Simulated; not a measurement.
# GaAs: stackings

The question, for GaAs: how other stackings of the layers compare in energy and gap; the parent structure is relaxed first.

Method: DFT PBEsol, scalar-relativistic, plane waves, PAW.

## (1) The starting structure

The structure is hexagonal, space group P6_3mc (No. 186). Conventional cell: a = 3.998 Å, b = 3.998 Å, c = 6.528 Å, α = 90.00°, β = 90.00°, γ = 120.00°. Around Ga (site symmetry 3m) lie 4 As at 2.45 Å. As (site symmetry 3m) has 4 Ga at 2.45 Å as nearest neighbours.

As a file:

```
CELL_PARAMETERS angstrom
3.99777 0.00000 0.00000
-1.99889 3.46217 0.00000
0.00000 0.00000 6.52833
ATOMIC_POSITIONS crystal
Ga 0.00000 0.00000 0.00000
As 0.00000 0.00000 0.37500
Ga 0.33333 0.66667 0.50000
As 0.33333 0.66667 0.87500
```

This is a trial structure built by rule; it need not be a known or stable form of this composition.

## (2) A first look at the start

Input file input.yaml:

```yaml
crystal:
  lattice:
    - [3.99777, 0.0, 0.0]
    - [-1.998885, 3.46217, 0.0]
    - [0.0, 0.0, 6.52833]
  atoms:
    - { symbol: Ga, position: [0.0, 0.0, 0.0] }
    - { symbol: As, position: [0.0, 0.0, 0.375] }
    - { symbol: Ga, position: [0.33333333, 0.66666667, 0.5] }
    - { symbol: As, position: [0.33333333, 0.66666667, 0.875] }
basis:
  ecutwfc: 420
kpoints:
  mp_grid: { grid: [6, 6, 4] }
hamiltonian:
  xc: pbesol
scf:
  occupations: { method: gaussian, width: 0.1 }
output:
  forces: true
  stress: true
  eigenvalues: true
```

On the command line:

```console
dft run input.yaml --threads 1 --pin off --max-ram 2560MiB --backend cpu --events-out ev --progress --plain --runs-dir out
```

The log of the run, shortened:

```text
[...]
SCF converged after 7 iterations
Free energy (F): -17113.648525 eV
[...]
E sigma→0 (E₀):  -17113.648523 eV
Entropy (-TS):   -0.000004 eV (-0.001 meV/atom)
Fermi energy:    8.381153 eV
[...]
--- Forces (eV/Å), atoms counted from 1 ---
  atom   1  Ga    -0.00000000    -0.00000000    -0.01360443
  atom   2  As    -0.00000000    -0.00000000     0.01360658
  atom   3  Ga     0.00000000     0.00000000    -0.01360443
  atom   4  As     0.00000000     0.00000000     0.01360658
[...]
--- Stress (GPa, compression-positive) ---
       -0.183289      -0.000000       0.000000
        0.000000      -0.183289       0.000000
        0.000000       0.000000       0.854537
  P = ⅓ Tr σ = 0.1627 GPa (1.627 kbar)
--- Band table (eV; the first three rows and the last of 21) ---
[...]
```

It took 14 s on 1 thread of Intel Xeon at 2.50GHz (Skylake/Cascade Lake), shared host; peak memory 0.35 GiB.

Read-out: pressure 0.2 GPa, largest force 0.01 eV/Å, gap on this mesh 0.48 eV. The gap decides the next run's mesh: 12×12×6 points and a smearing of 0.02 eV.

## (3) Full relaxation

input.yaml, as its differences from that of step 2:

```diff
@@ -13,3 +13,3 @@
 kpoints:
-  mp_grid: { grid: [6, 6, 4] }
+  mp_grid: { grid: [12, 12, 6] }
 hamiltonian:
@@ -17,3 +17,3 @@
 scf:
-  occupations: { method: gaussian, width: 0.1 }
+  occupations: { method: gaussian, width: 0.02 }
 output:
@@ -22 +22,6 @@
   eigenvalues: true
+relax:
+  adjacent_minimum: "off"
+  f_tol: 0.005
+  max_steps: 80
+  cell: { stress_tol: 0.05 }
```

On the command line:

```console
dft run input.yaml --threads 1 --pin off --max-ram 2560MiB --backend cpu --events-out ev --progress --plain --runs-dir out
```

The log of the run:

```text
Warning: RAYON_NUM_THREADS=1 ignored (pool sized by the plan → 1); use --threads N
Engine: dft, x86_64-unknown-linux-gnu
Pseudopotentials: kind: paw
Pseudopotential: Ga, paw, valence charge 13, recommended cutoff 420 eV (normal), Ga.paw
Pseudopotential: As, paw, valence charge 15, recommended cutoff 420 eV (normal), As.paw
Functional definition: PBEsol
  exchange = pbesol_x
  correlation = pbesol_c
Crystal: 4 atoms, lattice volume = 90.358 Å³
Basis set: ecut = 420 eV, 1761 PW (Γ), exchange–correlation on 54×54×90 points (8 copies of the dense FFT grid, shifted against one another)
Bands: 34, of which v1, the nominal top of the filled ones, is band 28 counted from 1 (27 counted from 0)
Symmetry: 12 space group operations
Space group: P63mc (ITA 186), of the structure as read, at distance tolerance 4.5e-5 Å
k-points: 76 of 864 (time reversal used)
Non-local potential: Ga, projectors of the file, l = 0: 2, l = 1: 2, l = 2: 3, l = 3: 1
Non-local potential: As, projectors of the file, l = 0: 2, l = 1: 2, l = 2: 3, l = 3: 1
PAW form: soft (Blöchl's): semilocal exchange-correlation on the pseudo side does not see the compensation charge
PAW frozen core: Ga, regenerated for the run's functional, and the local potential with it (the file was generated under x = pbe(κ = 0.804, μ = 0.2195149727645171), c = pbe(β = 0.06672455060314922))
PAW frozen core: As, regenerated for the run's functional, and the local potential with it (the file was generated under x = pbe(κ = 0.804, μ = 0.2195149727645171), c = pbe(β = 0.06672455060314922))
PAW one-centre angular grid: Ga, 590 points (default); XC on 64 Gauss nodes
PAW one-centre angular grid: As, 590 points (default); XC on 64 Gauss nodes
Initial density: superposition of atomic densities (neutral atoms: chi_scale 0, normalization atom), corrected by the library's trained network
Initial wavefunctions: pseudopotential atomic-orbital guess
Functional: x = pbesol(κ = 0.804, μ = 0.12345679012345678), c = pbesol(β = 0.046)
SCF iter   1: F=—  HF=-17113.680280 eV  |F-HF|=—  |Δ(HF+E_count)|=         —  Δρ=3.03e-3  dr2=1.32e-2  ethr=1.77e-3  ⟨swp⟩=6.2  Hψ=9609  notcnv=0
preconditioner: auto → Resta (q_TF=auto, 2.519 Å⁻¹)  ε∞=3.6  [insulator: Δε(μ)=0.467 eV  Ē_g=14.570 eV  σ=0.020 eV  W_gap=1.00  n_scr=22 (ndim 8)  ℏωp=23.4 eV  f_vac=0.082  D(μ)=0.00/eV (n_scr^D=0)  ε∞_Penn≈3.6]
SCF iter   2: F=—  HF=-17113.674537 eV  |F-HF|=—  |Δ(HF+E_count)|=   5.74e-3  Δρ=1.55e-3  dr2=3.11e-3  ethr=2.35e-5  ⟨swp⟩=2.8  Hψ=5368  notcnv=0  defer=109
SCF iter   3: F=—  HF=-17113.674112 eV  |F-HF|=—  |Δ(HF+E_count)|=   4.25e-4  Δρ=5.20e-4  dr2=3.41e-4  ethr=5.56e-6  ⟨swp⟩=2.0  Hψ=4186  notcnv=0  defer=109
SCF iter   4: F=—  HF=-17113.674110 eV  |F-HF|=—  |Δ(HF+E_count)|=   1.61e-6  Δρ=2.41e-4  dr2=8.19e-5  ethr=6.09e-7  ⟨swp⟩=2.0  Hψ=3843  notcnv=0  defer=109
SCF iter   5: F=—  HF=-17113.674097 eV  |F-HF|=—  |Δ(HF+E_count)|=   1.26e-5  Δρ=1.13e-4  dr2=1.28e-5  ethr=1.46e-7  ⟨swp⟩=2.0  Hψ=3843  notcnv=0  defer=109
SCF iter   6: F=—  HF=-17113.674109 eV  |F-HF|=—  |Δ(HF+E_count)|=   1.11e-5  Δρ=1.85e-5  dr2=3.32e-7  ethr=2.29e-8  ⟨swp⟩=3.0  Hψ=3843  notcnv=0  defer=109
SCF iter   7: F=-17113.674109 eV  HF=-17113.674109 eV  |F-HF|=2.25e-8  |Δ(HF+E_count)|=   7.62e-7  Δρ=4.51e-6  dr2=2.34e-8  ethr=1.79e-10  ⟨swp⟩=8.2  Hψ=11366  notcnv=0
SCF 1 converged in 7 iterations: F = -17113.674109 eV  dr2 = 2.34e-8
relax step   1: F+E_penalty+E_count = -17113.67410938 eV  Δ(F+E_penalty+E_count) = +0.000e0 eV  max|allowed force component| = 1.645e-2 eV/Å  Δτ_max = 0.0000 Å  P = +0.177 GPa  Ω = 90.358 Å³  (7 SCF iters, dr2 threshold 1.00e-7 eV, accepted)
Crystal: 4 atoms, lattice volume = 90.547 Å³
Basis set: ecut = 420 eV, 1763 PW (Γ), exchange–correlation on 54×54×90 points (8 copies of the dense FFT grid, shifted against one another)
Initial density: handed on by an earlier stage of this run
Initial wavefunctions: those handed on with the density
iter 1 solved again at ethr=1.17e-6 eV; its pass at ethr=3.10e-3 eV (dr2=6.54e-4 eV) is discarded
SCF iter   1: F=—  HF=-17113.676047 eV  |F-HF|=—  |Δ(HF+E_count)|=         —  Δρ=9.99e-4  dr2=6.73e-4  ethr=1.17e-6  ⟨swp⟩=2.4  Hψ=13552  notcnv=0
preconditioner: auto → Resta (q_TF=auto, 2.518 Å⁻¹)  ε∞=3.6  [insulator: Δε(μ)=0.411 eV  Ē_g=14.579 eV  σ=0.020 eV  W_gap=1.00  n_scr=22 (ndim 8)  ℏωp=23.4 eV  f_vac=0.071  D(μ)=0.00/eV (n_scr^D=0)  ε∞_Penn≈3.6]
SCF iter   2: F=—  HF=-17113.675866 eV  |F-HF|=—  |Δ(HF+E_count)|=   1.81e-4  Δρ=5.40e-4  dr2=2.17e-4  ethr=1.17e-6  ⟨swp⟩=1.3  Hψ=2615  notcnv=0
SCF iter   3: F=—  HF=-17113.675787 eV  |F-HF|=—  |Δ(HF+E_count)|=   7.86e-5  Δρ=4.74e-5  dr2=2.28e-6  ethr=3.88e-7  ⟨swp⟩=2.0  Hψ=3185  notcnv=0
SCF iter   4: F=—  HF=-17113.675788 eV  |F-HF|=—  |Δ(HF+E_count)|=   8.65e-7  Δρ=2.40e-5  dr2=5.22e-7  ethr=7.14e-10  ⟨swp⟩=7.0  Hψ=12672  notcnv=0
SCF iter   5: F=-17113.675787 eV  HF=-17113.675787 eV  |F-HF|=1.20e-8  |Δ(HF+E_count)|=   4.75e-7  Δρ=8.23e-6  dr2=7.69e-8  ethr=7.14e-10  ⟨swp⟩=5.1  Hψ=10825  notcnv=0
SCF 2 converged in 5 iterations: F = -17113.675787 eV  dr2 = 7.69e-8
relax step   2: F+E_penalty+E_count = -17113.67578746 eV  Δ(F+E_penalty+E_count) = -1.678e-3 eV  max|allowed force component| = 4.645e-2 eV/Å  Δτ_max = 0.0075 Å  P = +0.005 GPa  Ω = 90.547 Å³  energy of the carried Pulay correction = -3.556e-5 eV  (5 SCF iters, dr2 threshold 4.00e-7 eV, accepted)
Crystal: 4 atoms, lattice volume = 90.553 Å³
iter 1 solved again at ethr=1.07e-7 eV; its pass at ethr=3.10e-3 eV (dr2=6.00e-5 eV) is discarded
SCF iter   1: F=—  HF=-17113.676351 eV  |F-HF|=—  |Δ(HF+E_count)|=         —  Δρ=4.02e-4  dr2=7.56e-5  ethr=1.07e-7  ⟨swp⟩=2.3  Hψ=12102  notcnv=0
preconditioner: auto → Resta (q_TF=auto, 2.518 Å⁻¹)  ε∞=3.6  [insulator: Δε(μ)=0.427 eV  Ē_g=14.580 eV  σ=0.020 eV  W_gap=1.00  n_scr=22 (ndim 8)  ℏωp=23.4 eV  f_vac=0.071  D(μ)=0.00/eV (n_scr^D=0)  ε∞_Penn≈3.6]
SCF iter   2: F=—  HF=-17113.676328 eV  |F-HF|=—  |Δ(HF+E_count)|=   2.30e-5  Δρ=2.09e-4  dr2=2.29e-5  ethr=1.07e-7  ⟨swp⟩=1.6  Hψ=2719  notcnv=0
SCF iter   3: F=—  HF=-17113.676321 eV  |F-HF|=—  |Δ(HF+E_count)|=   7.39e-6  Δρ=1.72e-5  dr2=3.73e-7  ethr=4.08e-8  ⟨swp⟩=2.0  Hψ=3169  notcnv=0
SCF iter   4: F=—  HF=-17113.676321 eV  |F-HF|=—  |Δ(HF+E_count)|=   1.11e-8  Δρ=1.12e-5  dr2=7.35e-8  ethr=2.41e-10  ⟨swp⟩=5.5  Hψ=11035  notcnv=0
SCF iter   5: F=-17113.676321 eV  HF=-17113.676321 eV  |F-HF|=4.37e-9  |Δ(HF+E_count)|=   8.40e-8  Δρ=3.48e-6  dr2=1.02e-8  ethr=1.31e-10  ⟨swp⟩=4.1  Hψ=8674  notcnv=0
SCF 3 converged in 5 iterations: F = -17113.676321 eV  dr2 = 1.02e-8
relax step   3: F+E_penalty+E_count = -17113.67632054 eV  Δ(F+E_penalty+E_count) = -5.331e-4 eV  max|allowed force component| = 1.342e-2 eV/Å  Δτ_max = 0.0035 Å  P = +0.010 GPa  Ω = 90.553 Å³  energy of the carried Pulay correction = -3.668e-5 eV  (5 SCF iters, dr2 threshold 1.35e-7 eV, accepted)
Crystal: 4 atoms, lattice volume = 90.566 Å³
iter 1 solved again at ethr=2.35e-9 eV; its pass at ethr=3.10e-3 eV (dr2=1.32e-6 eV) is discarded
SCF iter   1: F=—  HF=-17113.676342 eV  |F-HF|=—  |Δ(HF+E_count)|=         —  Δρ=6.10e-5  dr2=1.32e-6  ethr=2.35e-9  ⟨swp⟩=2.5  Hψ=11642  notcnv=0
preconditioner: auto → Resta (q_TF=auto, 2.518 Å⁻¹)  ε∞=3.6  [insulator: Δε(μ)=0.430 eV  Ē_g=14.579 eV  σ=0.020 eV  W_gap=1.00  n_scr=22 (ndim 8)  ℏωp=23.4 eV  f_vac=0.072  D(μ)=0.00/eV (n_scr^D=0)  ε∞_Penn≈3.6]
SCF iter   2: F=—  HF=-17113.676338 eV  |F-HF|=—  |Δ(HF+E_count)|=   4.62e-6  Δρ=3.13e-5  dr2=4.01e-7  ethr=2.35e-9  ⟨swp⟩=1.0  Hψ=2584  notcnv=0
SCF iter   3: F=—  HF=-17113.676338 eV  |F-HF|=—  |Δ(HF+E_count)|=   3.00e-8  Δρ=3.49e-6  dr2=1.42e-8  ethr=7.15e-10  ⟨swp⟩=2.0  Hψ=3344  notcnv=0
SCF iter   4: F=-17113.676338 eV  HF=-17113.676338 eV  |F-HF|=8.82e-9  |Δ(HF+E_count)|=   4.66e-9  Δρ=1.72e-6  dr2=2.93e-9  ethr=2.01e-11  ⟨swp⟩=4.1  Hψ=9281  notcnv=0
SCF 4 converged in 4 iterations: F = -17113.676338 eV  dr2 = 2.93e-9
relax step   4: F+E_penalty+E_count = -17113.67633756 eV  Δ(F+E_penalty+E_count) = -1.702e-5 eV  max|allowed force component| = 3.025e-3 eV/Å  Δτ_max = 0.0006 Å  P = +0.001 GPa  Ω = 90.566 Å³  energy of the carried Pulay correction = -3.915e-5 eV  (4 SCF iters, dr2 threshold 1.13e-8 eV, accepted)
Initial wavefunctions: pseudopotential atomic-orbital guess (no wavefunctions were taken with the density)
iter 1 solved again at ethr=2.74e-7 eV; its pass at ethr=3.10e-3 eV (dr2=1.54e-4 eV) is discarded
SCF iter   1: F=—  HF=-17113.676310 eV  |F-HF|=—  |Δ(HF+E_count)|=         —  Δρ=9.17e-5  dr2=1.64e-7  ethr=2.74e-7  ⟨swp⟩=3.0  Hψ=15335  notcnv=0
preconditioner: auto → Resta (q_TF=auto, 2.518 Å⁻¹)  ε∞=3.6  [insulator: Δε(μ)=0.430 eV  Ē_g=14.579 eV  σ=0.020 eV  W_gap=1.00  n_scr=22 (ndim 8)  ℏωp=23.4 eV  f_vac=0.071  D(μ)=0.00/eV (n_scr^D=0)  ε∞_Penn≈3.6]
SCF iter   2: F=—  HF=-17113.676358 eV  |F-HF|=—  |Δ(HF+E_count)|=   4.84e-5  Δρ=4.64e-5  dr2=4.41e-8  ethr=2.92e-10  ⟨swp⟩=2.1  Hψ=4433  notcnv=0
SCF iter   3: F=—  HF=-17113.676375 eV  |F-HF|=—  |Δ(HF+E_count)|=   1.67e-5  Δρ=7.93e-6  dr2=4.15e-9  ethr=7.88e-11  ⟨swp⟩=2.1  Hψ=3978  notcnv=0
SCF iter   4: F=—  HF=-17113.676376 eV  |F-HF|=—  |Δ(HF+E_count)|=   4.63e-7  Δρ=3.32e-7  dr2=9.09e-11  ethr=7.42e-12  ⟨swp⟩=2.0  Hψ=4711  notcnv=0
SCF iter   5: F=-17113.676376 eV  HF=-17113.676376 eV  |F-HF|=4.00e-11  |Δ(HF+E_count)|=  3.24e-10  Δρ=1.57e-7  dr2=3.46e-11  ethr=1.00e-12  ⟨swp⟩=4.2  Hψ=9307  notcnv=0
SCF 5 converged in 5 iterations: F = -17113.676376 eV  dr2 = 3.46e-11
relax step   5: F+E_penalty+E_count = -17113.67637563 eV  Δ(F+E_penalty+E_count) = -3.806e-5 eV  max|allowed force component| = 3.012e-3 eV/Å  Δτ_max = 0.0000 Å  P = +0.002 GPa  Ω = 90.566 Å³  stress off target by 2.11e-2 GPa  SCF on the basis re-selected at this cell (its energy is not comparable with the rows above)  (5 SCF iters)
basis re-selected at this cell: Δ(F+E_penalty+E_count) = -3.806e-5 eV, ΔP = +0.000 GPa vs the last step (what re-selecting the basis moved, of the pressure what is left beyond the Pulay correction that the steps carried, after the strain that the cell walked since its last selection, with what the two solves' SCF thresholds leave and, on support functions, any second-order correction that the steps lacked; it is no measure of the basis error at this ecutwfc). This SCF's stress stands 2.11e-2 GPa from its target on what of the cell is left free (relax.cell.stress_tol is 5.00e-2 GPa) and its largest allowed force component is 3.01e-3 eV/Å (relax.f_tol is 5.00e-3 eV/Å): within both
SCF converged after 5 iterations
Free energy (F): -17113.676376 eV
Harris-Foulkes:  -17113.676376 eV  (|F-HF|=4.00e-11)
Internal energy: -17113.676376 eV  (E = F + TS)
E sigma→0 (E₀):  -17113.676376 eV
Fermi energy:    8.332340 eV
--- Per-component energies (eV) ---
  E_band       = -634.009234
  E_kinetic    = 438.755718
  E_local      = -7858.881884  (includes V_loc(G=0)·N_el)
  E_nonlocal   = -484.469310
  E_hartree    = 3953.409885
  E_xc         = -294.419336
  E_vxc        = -274.786239  (∫ρ·V_xc dr)
  E_paw        = -7485.652545  (= ΣΔE_a)
  E_vpaw       = -361.447367  (= ΣTr[D̂ρ^β])
  E_aug_tail   = -0.000216  (compensation charges beyond the density's cutoff)
  E_ewald      = -5386.077500
  E_core_change = 3.658813  (= ΣΔE_core)
  E_smearing   = -0.000000  (= −TS)
  E_closure    = 0.000000  (closes the sum)
  Σ components = -17113.676376   (vs F -17113.676376, Δ=0.00e0)
--- Forces (eV/Å), atoms counted from 1 ---
  atom   1  Ga     0.00000000    -0.00000000    -0.00301173
  atom   2  As     0.00000000    -0.00000000     0.00301205
  atom   3  Ga    -0.00000000     0.00000000    -0.00301173
  atom   4  As    -0.00000000     0.00000000     0.00301205
  max |Σ_I F_I| component: 6.48e-7 eV/Å
--- Stress (GPa, compression-positive) ---
       -0.008046       0.000000      -0.000000
        0.000000      -0.008046       0.000000
       -0.000000       0.000000       0.021114
  P = ⅓ Tr σ = 0.0017 GPa (0.017 kbar)
--- Band table (eV; the first three rows and the last of 76) ---
  k-point 0: bands = ["-27.1465", "-27.1463", "-27.1437", "-27.1437", "-27.1432", "-27.1432", "-27.1345", "-27.1345", "-27.1339", "-27.1339", "-6.8477", "-6.7672", "-6.7640", "-6.7640", "-6.7512", "-6.7512", "-6.6949", "-6.6949", "-6.6824", "-6.6824", "-4.7265", "-2.9748", "1.3476", "6.8553", "6.8553", "7.9279", "8.1172", "8.1172", "8.5468", "8.7580", "11.5615", "11.5615", "11.9371", "13.4818"]
  k-point 1: bands = ["-27.1465", "-27.1463", "-27.1436", "-27.1436", "-27.1432", "-27.1432", "-27.1345", "-27.1345", "-27.1340", "-27.1340", "-6.8428", "-6.7732", "-6.7633", "-6.7633", "-6.7523", "-6.7523", "-6.6939", "-6.6939", "-6.6831", "-6.6831", "-4.6456", "-3.1639", "1.6958", "6.7054", "6.9214", "6.9214", "8.0041", "8.0041", "8.8461", "9.5285", "11.6695", "11.6695", "11.8833", "13.2932"]
  k-point 2: bands = ["-27.1464", "-27.1463", "-27.1435", "-27.1435", "-27.1433", "-27.1433", "-27.1344", "-27.1344", "-27.1341", "-27.1341", "-6.8291", "-6.7891", "-6.7614", "-6.7614", "-6.7550", "-6.7550", "-6.6913", "-6.6913", "-6.6851", "-6.6851", "-4.4095", "-3.5880", "2.5918", "5.2178", "7.1113", "7.1113", "7.7257", "7.7257", "9.1040", "9.8573", "11.9614", "11.9614", "12.4951", "12.8602"]
  k-point 75: bands = ["-27.1457", "-27.1457", "-27.1432", "-27.1432", "-27.1431", "-27.1431", "-27.1339", "-27.1339", "-27.1339", "-27.1339", "-6.8615", "-6.8615", "-6.7363", "-6.7363", "-6.7343", "-6.7343", "-6.6920", "-6.6920", "-6.6912", "-6.6912", "-2.3710", "-2.3710", "1.3434", "1.3434", "4.2095", "4.2095", "6.3512", "6.3512", "10.1033", "10.1033", "12.7514", "12.7514", "14.2876", "14.2876"]
--- Relaxed structure (4 steps of the walk, 4 accepted, 1 SCFs on fresh bases) ---
  F+E_penalty+E_count = -17113.67637563 eV   max|allowed force component| = 3.012e-3 eV/Å   (the final SCF, on the basis selected at the relaxed cell)
  cell:  # Å, volume = 90.5665 Å³
    - [3.9882502351048243, -1.3726468651162622e-33, -5.719361937984425e-34]
    - [-1.9941251175524122, 3.4539260202500377, -2.58874303591333e-34]
    - [-3.7358711643247034e-34, 1.6811420239461167e-33, 6.574642225273004]
  atoms:
    - { symbol: Ga, position: [3.2381505022763835e-17, -2.3129646415289146e-17, 0.0005353021713839336] }
    - { symbol: As, position: [3.2381505022763835e-17, -2.3129646415289146e-17, 0.37446469782861613] }
    - { symbol: Ga, position: [0.3333333333333334, 0.6666666666666667, 0.5005353021713839] }
    - { symbol: As, position: [0.3333333333333334, 0.6666666666666667, 0.8744646978286162] }
```

Run time: 4.3 min. Hardware: 1 thread of Intel Xeon at 2.50GHz (Skylake/Cascade Lake), shared host; peak memory 0.48 GiB.

Relaxation path:

```
step  energy from step 1 (eV/cell)  largest force component (eV/Å)  pressure (GPa)  volume (Å³)
   1                        0.0000                          0.0164            0.18        90.36
   2                       -0.0017                          0.0465            0.00        90.55
   3                       -0.0022                          0.0134            0.01        90.55
   4                       -0.0022                          0.0030            0.00        90.57
   5                       -0.0023                          0.0030            0.00        90.57
```

Step 1 is the start. Step 5 repeats the geometry before it on a plane-wave basis chosen anew for that cell, so its energy need not be comparable with the rows above.

|  | before | after | change |
| --- | --- | --- | --- |
| a (Å) | 3.998 | 3.988 | -0.2 % |
| b (Å) | 3.998 | 3.988 | -0.2 % |
| c (Å) | 6.528 | 6.575 | +0.7 % |
| volume (Å³/atom) | 22.59 | 22.64 | +0.2 % |
| shortest distance (Å) | 2.448 | 2.447 | 0.0 % |
| space group (0.01 Å) | P6_3mc | P6_3mc | same |

The run keeps the 12 symmetry operations of the start, so it could not have lowered the symmetry.

## (4) The stacking ABC (kkk)

Close-packed layers are stacked in the order given (tetrahedral net, a letter for each double layer) and fully relaxed; h and k in a name mark layers with hexagonal and cubic surroundings. Energies count from the base stacking, -4278.4191 eV an atom.

The cell holds 3 Ga, 3 As: a = 3.988 Å, b = 3.988 Å, c = 9.862 Å, α = 90.00°, β = 90.00°, γ = 120.00°.

(Part 1 of 4 ends here.)
